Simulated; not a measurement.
# NiI: one candidate structure, part 2 of 2

Where does NiI go from the start given, CuAu (L1_0) type (P4/mmm, No. 123)?

DFT PBE, scalar-relativistic, plane waves, PAW. The steps go on from the part before.

**4. Rough relaxation on the coarse mesh (candidate A)**

input.yaml reads:

```yaml
crystal:
  lattice:
    - [3.4679242002, 0.0, 0.0]
    - [0.0, 3.4679242002, 0.0]
    - [0.0, 0.0, 3.4679242002]
  atoms:
    - { symbol: Ni, position: [0.5, 0.5, 0.5], spin: 0.75 }
    - { symbol: I, position: [0.0, 0.0, 0.0], spin: 0.21 }
basis:
  ecutwfc: 420
kpoints:
  mp_grid: { grid: [6, 6, 6] }
hamiltonian:
  xc: pbe
scf:
  occupations: { method: gaussian, width: 0.1 }
  lower_state_search: "off"
output:
  forces: true
  stress: true
  eigenvalues: true
  populations: true
magnetization:
  spin_polarized: true
relax:
  adjacent_minimum: "off"
  f_tol: 0.04
  max_steps: 70
  cell: { stress_tol: 0.4 }
```

Command:

```console
$ dft run input.yaml --threads 1 --pin off --max-ram 2560MiB --backend cpu --events-out ev --progress --plain --runs-dir out
```

What it wrote (excerpt; [...] marks lines left out):

```text
Warning: RAYON_NUM_THREADS=1 ignored (pool sized by the plan → 1); use --threads N
[...]
Pseudopotentials: kind: paw
Pseudopotential: Ni, paw, valence charge 18, recommended cutoff 420 eV (normal), Ni.paw
Pseudopotential: I, paw, valence charge 17, recommended cutoff 420 eV (normal), I.paw
Functional definition: PBE
[...]
Crystal: 2 atoms, lattice volume = 41.707 Å³
[...]
  F+E_penalty+E_count = -13351.04021675 eV   max|allowed force component| = 2.209e-29 eV/Å   (the final SCF, on the basis selected at the relaxed cell)
  cell:  # Å, volume = 41.7070 Å³
    - [3.4679242002, 0.0, 0.0]
    - [0.0, 3.4679242002, 0.0]
    - [0.0, 0.0, 3.4679242002]
  atoms:
    - { symbol: Ni, position: [0.5, 0.5, 0.5] }
    - { symbol: I, position: [0.0, 0.0, 0.0] }
--- Löwdin populations: 2 sites ---
  site symbol       q [e]    m [muB]
     0     Ni     17.6084     0.6506
     1      I     17.1055     0.2640
  spilling = 0.008173 (of n_electrons = 35.000000)
```

Run time: 3.2 s. Hardware: 1 thread of Intel Xeon 6975P-C (Granite Rapids), shared host; peak memory 0.38 GiB.

The steps of the relaxation:

| step | energy from step 1 (eV/cell) | largest force component (eV/Å) | pressure (GPa) | volume (Å³) |
| --- | --- | --- | --- | --- |
| 1 | 0.0000 | 0.0000 | 0.02 | 41.71 |
| 2 | 0.0000 | 0.0000 | 0.02 | 41.71 |

Step 1 is the start. Step 2 repeats the geometry before it on a plane-wave basis chosen anew for that cell, so its energy need not be comparable with the rows above.

|  | before | after | change |
| --- | --- | --- | --- |
| a (Å) | 3.468 | 3.468 | 0.0 % |
| b (Å) | 3.468 | 3.468 | 0.0 % |
| c (Å) | 3.468 | 3.468 | 0.0 % |
| volume (Å³/atom) | 20.85 | 20.85 | 0.0 % |
| shortest distance (Å) | 3.003 | 3.003 | 0.0 % |
| space group (0.01 Å) | Pm-3m | Pm-3m | same |

The run keeps the 48 symmetry operations of the start, so it could not have lowered the symmetry.

Site by site:

| atom | moment in the atom's sphere (μB) | Löwdin electrons |
| --- | --- | --- |
| Ni1 | 0.69 | 17.61 |
| I2 | 0.20 | 17.11 |

The Löwdin counts miss 0.29 of the 35 electrons, which the atomic orbitals do not span, so they are no charges.

**5. The relaxation (candidate A)**

input.yaml reads:

```yaml
crystal:
  lattice:
    - [3.4679242002, 0.0, 0.0]
    - [0.0, 3.4679242002, 0.0]
    - [0.0, 0.0, 3.4679242002]
  atoms:
    - { symbol: Ni, position: [0.5, 0.5, 0.5], spin: 0.76 }
    - { symbol: I, position: [0.0, 0.0, 0.0], spin: 0.22 }
basis:
  ecutwfc: 420
kpoints:
  mp_grid: { grid: [16, 16, 16] }
hamiltonian:
  xc: pbe
scf:
  occupations: { method: gaussian, width: 0.1 }
output:
  forces: true
  stress: true
  eigenvalues: true
  populations: true
  write_density: true
  write_potential: true
  elf: true
  volumetric_format: npy
magnetization:
  spin_polarized: true
relax:
  adjacent_minimum: "off"
  f_tol: 0.01
  max_steps: 80
  cell: { stress_tol: 0.05 }
```

Command:

```console
$ dft run input.yaml --threads 1 --pin off --max-ram 2560MiB --backend cpu --events-out ev --progress --plain --runs-dir out
```

What it wrote (excerpt; [...] marks lines left out):

```text
Warning: RAYON_NUM_THREADS=1 ignored (pool sized by the plan → 1); use --threads N
[...]
[... 4 set-up lines as earlier in the session ...]
[...]
Crystal: 2 atoms, lattice volume = 41.707 Å³
[...]
  cell:  # Å, volume = 41.9223 Å³
    - [3.4738825479573423, 1.6049416203226965e-35, -1.6049416203226965e-35]
    - [-4.81482486096809e-35, 3.4738825479573423, 1.6049416203226965e-35]
    - [0.0, 1.6049416203226965e-35, 3.4738825479573423]
  atoms:
    - { symbol: Ni, position: [0.5, 0.5, 0.5] }
    - { symbol: I, position: [1.7354851861707404e-36, -1.4462376551422835e-37, 0.0] }
--- Löwdin populations: 2 sites ---
  site symbol       q [e]    m [muB]
     0     Ni     17.6001     0.6495
     1      I     17.1161     0.2749
  spilling = 0.008109 (of n_electrons = 35.000000)
```

It took 38 s on 1 thread of Intel Xeon 6975P-C (Granite Rapids), shared host; peak memory 0.59 GiB.

The steps of the relaxation:

| step | E - E(step 1) (eV/cell) | largest force component (eV/Å) | pressure (GPa) | volume (Å³) |
| --- | --- | --- | --- | --- |
| 1 | 0.0000 | 0.0000 | 0.23 | 41.71 |
| 2 | -0.0001 | 0.0000 | -0.01 | 41.92 |
| 3 | -0.0002 | 0.0000 | -0.01 | 41.92 |

Step 1 is the start. Step 3 repeats the geometry before it on a plane-wave basis chosen anew for that cell, so its energy need not be comparable with the rows above.

|  | before | after | change |
| --- | --- | --- | --- |
| a (Å) | 3.468 | 3.474 | +0.2 % |
| b (Å) | 3.468 | 3.474 | +0.2 % |
| c (Å) | 3.468 | 3.474 | +0.2 % |
| volume (Å³/atom) | 20.85 | 20.96 | +0.5 % |
| shortest distance (Å) | 3.003 | 3.008 | +0.2 % |
| space group (0.01 Å) | Pm-3m | Pm-3m | same |

Forces and stress were held to the start's 48 operations: a distortion of lower symmetry was not tested.

Per atom:

| atom | moment in the atom's sphere (μB) | Löwdin electrons |
| --- | --- | --- |
| Ni1 | 0.69 | 17.60 |
| I2 | 0.21 | 17.12 |

The Löwdin counts miss 0.28 of the 35 electrons, which the atomic orbitals do not span, so they are no charges.

Density in a lattice plane of the grid's cell (edges 3.47 and 3.47 Å, at 0.500 of the third edge), which holds Ni.

Ten even steps from ' ' (0.08 e/Å³) to '@' (61.16 e/Å³):
```
                                                
                                                
                                                
                                                
                                                
                                                
                      ......                    
                    ..::--::..                  
                  ..--++##++--..                
                  ::==##@@##==::                
                  ..--++##++--..                
                    ..::--::..                  
                      ......                    
                                                
                                                
                                                
                                                
                                                
                                                
                                                
```
Columns run along the first of these edges and rows up along the second, over one cell in 24 and 20 even steps from the bottom left corner. Atoms in the plane (fractional): Ni at (0.50, 0.50).

ELF in the same plane.

Ten even steps from ' ' (0.11) to '@' (0.73):
```
                                                
                                                
                                                
                                                
                    ..........                  
                  ..::::::::::..                
                ..::----==----::..              
              ..::--==++**++==--::..            
            ..::--==**##%%##**==--::..          
            ..::--++##%%@@%%##++--::..          
            ..::--==**##%%##**==--::..          
              ..::--==++**++==--::..            
                ..::----==----::..              
                  ..::::::::::..                
                    ..........                  
                                                
                                                
                                                
                                                
                                                
```
Columns run along the first of these edges and rows up along the second, over one cell in 24 and 20 even steps from the bottom left corner. Atoms in the plane (fractional): Ni at (0.50, 0.50).

Both are smooth fields of the valence electrons: close to the nuclei they are not physical.

Spin density (up less down) in a lattice plane of the grid's cell (edges 3.47 and 3.47 Å, at 0.500 of the third edge), which holds Ni.

Ten even steps from '0' (0.00 e/Å³) to '9' (2.88 e/Å³):
```
000000000000000000000000
000000000000000000000000
000000000000000000000000
000000000000000000000000
000000000000000000000000
000000000000000000000000
000000000000000000000000
000000000012221000000000
000000000135753100000000
000000000147974100000000
000000000135753100000000
000000000012221000000000
000000000000000000000000
000000000000000000000000
000000000000000000000000
000000000000000000000000
000000000000000000000000
000000000000000000000000
000000000000000000000000
000000000000000000000000
```
Columns run along the first of these edges and rows up along the second, over one cell in 24 and 20 even steps from the bottom left corner. Atoms in the plane (fractional): Ni at (0.50, 0.50).

Maxima of ELF outside the ion cores: 0.67 on the I–Ni line, 1.2 Å from I.

**6. Variant: xc_grid 4, ecutwfc left out**

input.yaml reads:

```yaml
crystal:
  lattice:
    - [3.473882548, 0.0, 0.0]
    - [0.0, 3.473882548, 0.0]
    - [0.0, 0.0, 3.473882548]
  atoms:
    - { symbol: Ni, position: [0.5, 0.5, 0.5], spin: 0.76 }
    - { symbol: I, position: [0.0, 0.0, 0.0], spin: 0.22 }
basis:
  xc_grid: 4
kpoints:
  mp_grid: { grid: [16, 16, 16] }
hamiltonian:
  xc: pbe
scf:
  occupations: { method: gaussian, width: 0.1 }
output:
  forces: true
  eigenvalues: true
  stress: true
magnetization:
  spin_polarized: true
```

Command:

```console
$ dft run input.yaml --threads 1 --pin off --max-ram 2560MiB --backend cpu --events-out ev --progress --plain --runs-dir out
```

What it wrote (excerpt; [...] marks lines left out):

```text
Warning: RAYON_NUM_THREADS=1 ignored (pool sized by the plan → 1); use --threads N
[...]
[... 4 set-up lines as earlier in the session ...]
[...]
Crystal: 2 atoms, lattice volume = 41.922 Å³
[...]
Entropy (-TS):   -0.007722 eV (-3.861 meV/atom)
Fermi energy:    12.726561 eV
[...]
--- Forces (eV/Å), atoms counted from 1 ---
  atom   1  Ni     0.00000000    -0.00000000     0.00000000
  atom   2  I     -0.00000000     0.00000000    -0.00000000
[...]
--- Stress (GPa, compression-positive) ---
       -0.011709      -0.000000       0.000000
       -0.000000      -0.011709       0.000000
        0.000000       0.000000      -0.011709
  P = ⅓ Tr σ = -0.0117 GPa (-0.117 kbar)
--- Band table (eV; the first three rows and the last of 330) ---
[... band rows left out ...]
[...]
```

Wall time 11 s (1 thread of Intel Xeon 6975P-C (Granite Rapids), shared host); peak memory 0.6 GiB.

| run | ending | energy change | pressure (GPa) | gap (eV) | abs. moment (μB) | force (eV/Å) | cycles | time |
| --- | --- | --- | --- | --- | --- | --- | --- | --- |
| step 5 | converged | 0 | 0.0 | 0.00 | 0.97 | 0.00 | - | 38 s |
| variant | converged | 0.0 meV/atom | 0.0 | 0.00 | 0.97 | 0.00 | 13 | 11 s |

Changing the numerical grids hardly moves the energy: 0.0 meV/atom.

**7. Results**

What follows sums up all 2 parts. Changes of volume or cell count from the first structure of part 1.

Formation energies count from the elements, computed with the same settings in runs not shown here.

Rows marked E are candidates relaxed earlier by the same steps.

```
candidate                                   start  space group at the end  atoms  volume (Å³/atom)  energy above the lowest (meV/atom)  gap on the mesh (eV)  formation energy (eV/atom)  largest moment (μB)
       E1  caesium chloride type (Pm-3m, No. 221)                   Pm-3m      2             20.96                                 0.0                  0.00                      +0.798                 0.69
        A      CuAu (L1_0) type (P4/mmm, No. 123)                   Pm-3m      2             20.96                                 0.0                  0.00                      +0.798                 0.69
```

In words: E1 and A end within 0.1 meV/atom of each other in the same space group, most likely the same structure. The ranking holds among these candidates alone. Candidate A ended in another space group than at the start: P4/mmm to Pm-3m. The lowest formation energy here, +0.80 eV/atom, is positive, so the elements lie lower than the structures tried; another structure of the compound can lie lower. The runs treat I without spin-orbit coupling.
